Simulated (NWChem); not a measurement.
**A workflow on the pair CH2BNO···GeH3F**

Aim: the energy (singlet CH5BFGeNO, TPSS/3-21G), then the energy (singlet CH2BNO, TPSS/3-21G), then a single-point energy (singlet GeH3F, TPSS/3-21G), then a single-point energy (singlet CH2BNO, TPSS/3-21G), then the energy (singlet GeH3F, TPSS/3-21G) of CH5BFGeNO and its partners. 

The calculation is run with NWChem 7.3.0.

**1. Starting point**

CH5BFGeNO has 11 atoms, charge 0, and is taken as a singlet. The two molecules were placed rigidly side by side, at 0.8 times their contact distance; the pair isn't optimised.

Bond lengths: B1–N2 1.404 Å, N2–C3 1.196 Å, C3–O4 1.162 Å, F7–Ge8 1.742 Å, B1–H5 1.195 Å, B1–H6 1.193 Å, Ge8–H9 1.533 Å, Ge8–H10 1.533 Å, Ge8–H11 1.533 Å. Some angles: B1–N2–C3 159.7°, N2–C3–O4 176.4°, N2–B1–H5 119.2°, N2–B1–H6 118.7°, F7–Ge8–H9 106.2°, F7–Ge8–H10 106.2°, F7–Ge8–H11 106.3°, H5–B1–H6 122.1°, H9–Ge8–H10 112.5°, H9–Ge8–H11 112.5°.

**2. A single-point energy at TPSS/3-21G (run 1)**

ch5bfgeno.nw

```
start ch5bfgeno
title "CH5BFGeNO energy"
memory total 2200 mb

geometry units atomic noautosym nocenter noautoz
 B     -0.90139936     1.82560772    -0.25893027
 N      0.41573975    -0.35362445     0.48713360
 C      1.25080972    -2.45329915     0.41967038
 O      2.12065066    -4.46869206     0.47862983
 H     -1.99479490     1.83165484    -2.23558380
 H     -0.89100587     3.61839089     1.10904247
 F     -5.61186298     0.66433322    -3.73672554
 Ge    -7.26321905     0.58135534    -0.89057123
 H     -9.71615915    -0.86753547    -1.41871189
 H     -5.55042798    -0.79187084     1.00049660
 H     -7.74332287     3.34124366    -0.15061117
end

basis spherical bse
 * library 3-21G
end

dft
 xc xtpss03 ctpss03
 grid fine
 convergence energy 1e-08
 maxiter 100
 mulliken
 print low
end

task dft energy
```

On the command line:

```sh
$ nwchem ch5bfgeno.nw > ch5bfgeno.out
```

Standard output:

```text
[...]
 d= 0,ls=0.0,diis     1  -2360.9181068598 -2.73D+03  3.61D-02  1.44D+00     1.7
[...]
 d= 0,ls=0.0,diis    12  -2361.1177999103 -7.21D-10  2.99D-07  7.46D-10    15.6
         Total DFT energy =    -2361.117799910266
      One electron energy =    -4017.005182743173
           Coulomb energy =     1404.853717261610
    Exchange-Corr. energy =     -116.211081162832
 Nuclear repulsion energy =      367.244746734129
[...]
      Total Density - Mulliken Population Analysis
     ---------------------------------------------
    Atom       Charge   Shell Charges
 -----------   ------   -------------------------------------------------------
    1 B    5     4.81   1.99  0.41  1.24  0.63  0.54
    2 N    7     7.64   1.99  0.39  1.91  1.30  2.06
    3 C    6     5.19   1.98  0.46  1.70  0.31  0.74
    4 O    8     8.41   1.99  0.45  2.11  1.55  2.32
    5 H    1     0.97   0.47  0.51
    6 H    1     1.02   0.47  0.55
    7 F    9     9.35   1.98  0.45  2.47  1.53  2.91
    8 Ge  32    31.16   2.00  2.00  5.99  1.99  5.94  0.87  1.60  0.39  0.42  9.95
    9 H    1     1.15   0.43  0.72
   10 H    1     1.15   0.43  0.72
[...]
```

Wall time 17 s (1 thread of Intel Xeon Platinum 8375C at 2.90GHz (Ice Lake), shared host); peak memory 0.12 GiB.

**3. CH2BNO: the energy at TPSS/3-21G (run 2)**

nw.nw

```
start nw
memory total 2200 mb
geometry noautosym nocenter noautoz
  B       -0.477000       0.966070      -0.137020
  N        0.220000      -0.187130       0.257780
  C        0.661900      -1.298230       0.222080
  O        1.122200      -2.364730       0.253280
  H       -1.055600       0.969270      -1.183020
  H       -0.471500       1.914770       0.586880
end
basis spherical bse
  B library 3-21G
  N library 3-21G
  C library 3-21G
  O library 3-21G
  H library 3-21G
end
dft
  xc xtpss03 ctpss03
  mult 1
  grid fine
  convergence energy 1e-08
  maxiter 100
  mulliken
  print low
end
task dft energy
```

On the command line:

```sh
$ nwchem nw.nw > nw.out
```

Standard output:

```text
[...]
 d= 0,ls=0.0,diis     1   -192.9867026585 -2.83D+02  3.73D-02  9.39D-01     0.4
[...]
 d= 0,ls=0.0,diis    12   -193.1121710720 -5.69D-11  1.82D-07  2.81D-10     3.8
         Total DFT energy =     -193.112171072035
      One electron energy =     -438.730927464385
           Coulomb energy =      181.332929930886
    Exchange-Corr. energy =      -25.655119711005
 Nuclear repulsion energy =       89.940946172469
[...]
      Total Density - Mulliken Population Analysis
     ---------------------------------------------
    Atom       Charge   Shell Charges
 -----------   ------   -------------------------------------------------------
    1 B    5     4.74   1.99  0.42  1.23  0.58  0.52
    2 N    7     7.65   1.99  0.39  1.91  1.30  2.06
    3 C    6     5.18   1.98  0.46  1.70  0.31  0.73
    4 O    8     8.41   1.99  0.45  2.11  1.55  2.32
    5 H    1     1.01   0.47  0.54
    6 H    1     1.01   0.47  0.55
[...]
```

Wall time 4.5 s (1 thread of Intel Xeon Platinum 8375C at 2.90GHz (Ice Lake), shared host); peak memory 0.11 GiB.

**4. GeH3F: a single-point energy at TPSS/3-21G (run 3)**

fgeh3.nw

```
start fgeh3
title "FGeH3 energy"
memory stack 880 mb heap 220 mb global 1100 mb
geometry noautosym nocenter noautoz
F    -2.969670    0.351550   -1.977390
Ge   -3.843530    0.307640   -0.471270
H    -5.141570   -0.459080   -0.750750
H    -2.937160   -0.419040    0.529440
H    -4.097590    1.768110   -0.079700
end
basis "ao basis" spherical bse
* library 3-21G
end
dft
xc xtpss03 ctpss03
grid fine
convergence energy 1e-08
iterations 100
mulliken
print low
end
task dft energy
```

On the command line:

```sh
$ nwchem fgeh3.nw > fgeh3.out
```

Standard output:

```text
[...]
 d= 0,ls=0.0,diis     1  -2167.9312698793 -2.29D+03  6.11D-02  4.99D-01     0.5
[...]
 d= 0,ls=0.0,diis     8  -2168.0048995177  5.65D-10  1.55D-06  9.30D-09     2.9
         Total DFT energy =    -2168.004899517707
      One electron energy =    -3277.267037434050
           Coulomb energy =     1073.117284592812
    Exchange-Corr. energy =      -90.553928908007
 Nuclear repulsion energy =      126.698782231539
[...]
      Total Density - Mulliken Population Analysis
     ---------------------------------------------
    Atom       Charge   Shell Charges
 -----------   ------   -------------------------------------------------------
    1 F    9     9.36   1.98  0.45  2.47  1.53  2.93
    2 Ge  32    31.19   2.00  2.00  5.99  1.99  5.94  0.87  1.59  0.39  0.45  9.96
    3 H    1     1.15   0.43  0.72
    4 H    1     1.15   0.43  0.72
    5 H    1     1.15   0.43  0.72
[...]
```

Run time: 3.6 s. Hardware: 1 thread of Intel Xeon Platinum 8375C at 2.90GHz (Ice Lake), shared host; peak memory 0.11 GiB.

**5. CH2BNO among ghost functions: a single-point energy at TPSS/3-21G (with ghost functions) (run 4)**

ch2bno.nw

```
START ch2bno
TITLE "CH2BNO"
memory total 2200 mb

GEOMETRY units atomic noautosym nocenter noautoz
  B   -0.90139936   1.82560772  -0.25893027
  N    0.41573975  -0.35362445   0.48713360
  C    1.25080972  -2.45329915   0.41967038
  O    2.12065066  -4.46869206   0.47862983
  H   -1.99479490   1.83165484  -2.23558380
  H   -0.89100587   3.61839089   1.10904247
  bqF     -5.611863     0.664333    -3.736726
  bqGe    -7.263219     0.581355    -0.890571
  bqH     -9.716159    -0.867535    -1.418712
  bqH     -5.550428    -0.791871     1.000497
  bqH     -7.743323     3.341244    -0.150611
END

BASIS spherical bse
  B library 3-21G
  N library 3-21G
  C library 3-21G
  O library 3-21G
  H library 3-21G
  bqF library F 3-21G
  bqGe library Ge 3-21G
  bqH library H 3-21G
END

DFT
  xc xtpss03 ctpss03
  mult 1
  grid fine
  convergence energy 1e-08
  maxiter 100
  mulliken
  noprint "final vectors analysis"
END

TASK dft energy
```

On the command line:

```sh
$ nwchem ch2bno.nw > ch2bno.out
```

Standard output:

```text
[...]
          Wavefunction type:  closed shell.
          No. of atoms     :    11
          No. of electrons :    28
[...]
          Charge           :     0
          Spin multiplicity:     1
[...]
          AO basis - number of functions:    77
[...]
              XC Information
              --------------
                  TPSS metaGGA Exchange Functional  1.000
             TPSS03 metaGGA Correlation Functional  1.000
[...]
 d= 0,ls=0.0,diis     1   -192.9875513976 -2.83D+02  1.94D-02  9.39D-01     1.6
[...]
 d= 0,ls=0.0,diis    12   -193.1130448710 -6.13D-11  9.53D-08  2.85D-10    15.3
         Total DFT energy =     -193.113044871039
      One electron energy =     -438.725216029457
           Coulomb energy =      181.325874402746
    Exchange-Corr. energy =      -25.654642909629
 Nuclear repulsion energy =       89.940939665301
[...]
      Total Density - Mulliken Population Analysis
     ---------------------------------------------
    Atom       Charge   Shell Charges
 -----------   ------   -------------------------------------------------------
    1 B    5     4.74   1.99  0.42  1.23  0.59  0.51
    2 N    7     7.65   1.99  0.39  1.91  1.30  2.06
    3 C    6     5.18   1.98  0.46  1.70  0.31  0.73
    4 O    8     8.41   1.99  0.45  2.11  1.55  2.32
    5 H    1     1.01   0.47  0.55
    6 H    1     1.01   0.47  0.54
    7 X    0     0.00  -0.00 -0.00  0.00  0.00 -0.00
    8 X    0    -0.00   0.00  0.00 -0.00  0.00 -0.00  0.00  0.00 -0.00 -0.00  0.00
    9 X    0    -0.00   0.00 -0.00
   10 X    0     0.00  -0.00  0.00
[...]
```

Wall time 16 s (1 thread of Intel Xeon Platinum 8375C at 2.90GHz (Ice Lake), shared host); peak memory 0.12 GiB.

**6. GeH3F among ghost functions: a single-point energy at TPSS/3-21G (with ghost functions) (run 5)**

work.nw

```
echo
start work
memory 2200 mb
geometry units angstrom noautosym nocenter noautoz
   F     -2.969670     0.351550    -1.977390
   Ge    -3.843530     0.307640    -0.471270
   H     -5.141570    -0.459080    -0.750750
   H     -2.937160    -0.419040     0.529440
   H     -4.097590     1.768110    -0.079700
   bqB     -0.477000     0.966070    -0.137020
   bqN      0.220000    -0.187130     0.257780
   bqC      0.661900    -1.298230     0.222080
   bqO      1.122200    -2.364730     0.253280
   bqH     -1.055600     0.969270    -1.183020
   bqH     -0.471500     1.914770     0.586880
end
basis spherical bse
   F library 3-21G
   Ge library 3-21G
   H library 3-21G
   bqB library B 3-21G
   bqN library N 3-21G
   bqC library C 3-21G
   bqO library O 3-21G
   bqH library H 3-21G
end
dft
   xc xtpss03 ctpss03
   grid fine
   convergence energy 1e-08
   iterations 100
   mulliken
   print low
end
task dft energy
```

On the command line:

```sh
$ nwchem work.nw > work.out
```

Standard output:

```text
[...]
 d= 0,ls=0.0,diis     1  -2167.9380028231 -2.29D+03  2.85D-02  4.93D-01     1.6
[...]
 d= 0,ls=0.0,diis     8  -2168.0112310726  3.96D-10  6.37D-07  6.94D-09    10.7
         Total DFT energy =    -2168.011231072553
      One electron energy =    -3277.132931490097
           Coulomb energy =     1072.966195547007
    Exchange-Corr. energy =      -90.543277361002
 Nuclear repulsion energy =      126.698782231539
[...]
      Total Density - Mulliken Population Analysis
     ---------------------------------------------
    Atom       Charge   Shell Charges
 -----------   ------   -------------------------------------------------------
    1 F    9     9.35   1.98  0.45  2.47  1.53  2.91
    2 Ge  32    31.17   2.00  2.00  5.99  1.99  5.94  0.87  1.60  0.40  0.43  9.95
    3 H    1     1.15   0.43  0.72
    4 H    1     1.15   0.43  0.72
    5 H    1     1.15   0.43  0.72
    6 X    0    -0.01  -0.00  0.00 -0.00 -0.01 -0.00
    7 X    0     0.00  -0.00 -0.00 -0.00 -0.00  0.00
    8 X    0     0.00  -0.00 -0.00 -0.00  0.00  0.00
    9 X    0    -0.00  -0.00  0.00  0.00 -0.00 -0.00
   10 X    0     0.04  -0.00  0.04
[...]
```

Run time: 12 s. Hardware: 1 thread of Intel Xeon Platinum 8375C at 2.90GHz (Ice Lake), shared host; peak memory 0.12 GiB.

**7. Results**

```
                                                                                                                   quantity           value
                                                                                            run 1, TPSS/3-21G: total energy  -2361.11780 Eh
                                                                                                       CH2BNO: total energy   -193.11217 Eh
                                                                                                        GeH3F: total energy  -2168.00490 Eh
                                                                                 CH2BNO among ghost functions: total energy   -193.11304 Eh
                                                                                CH2BNO among ghost functions: dipole moment          0.38 D
                                                                                  GeH3F among ghost functions: total energy  -2168.01123 Eh
              interaction energy of the rigid parts CH2BNO and GeH3F (parts in their own basis; closest atoms 2.16 Å apart)       -0.020 eV
interaction energy of the rigid parts CH2BNO and GeH3F (parts in the whole basis, counterpoise; closest atoms 2.16 Å apart)        0.176 eV
```

In words: The interaction energy of the rigid parts CH2BNO and GeH3F (parts in their own basis; closest atoms 2.16 Å apart) is −0.02 eV (−1.9 kJ/mol). Without counterpoise this holds the superposition error of the basis. The interaction energy of the rigid parts CH2BNO and GeH3F (parts in the whole basis, counterpoise; closest atoms 2.16 Å apart) is 0.18 eV (17.0 kJ/mol): the parts repel at this shape. The basis-set superposition error is 18.9 kJ/mol. It is larger than the uncorrected attraction, which is thus an artefact of the basis. Mulliken charges (GeH3F) run from -0.36 on F1 to +0.81 on Ge2; they depend strongly on the basis.
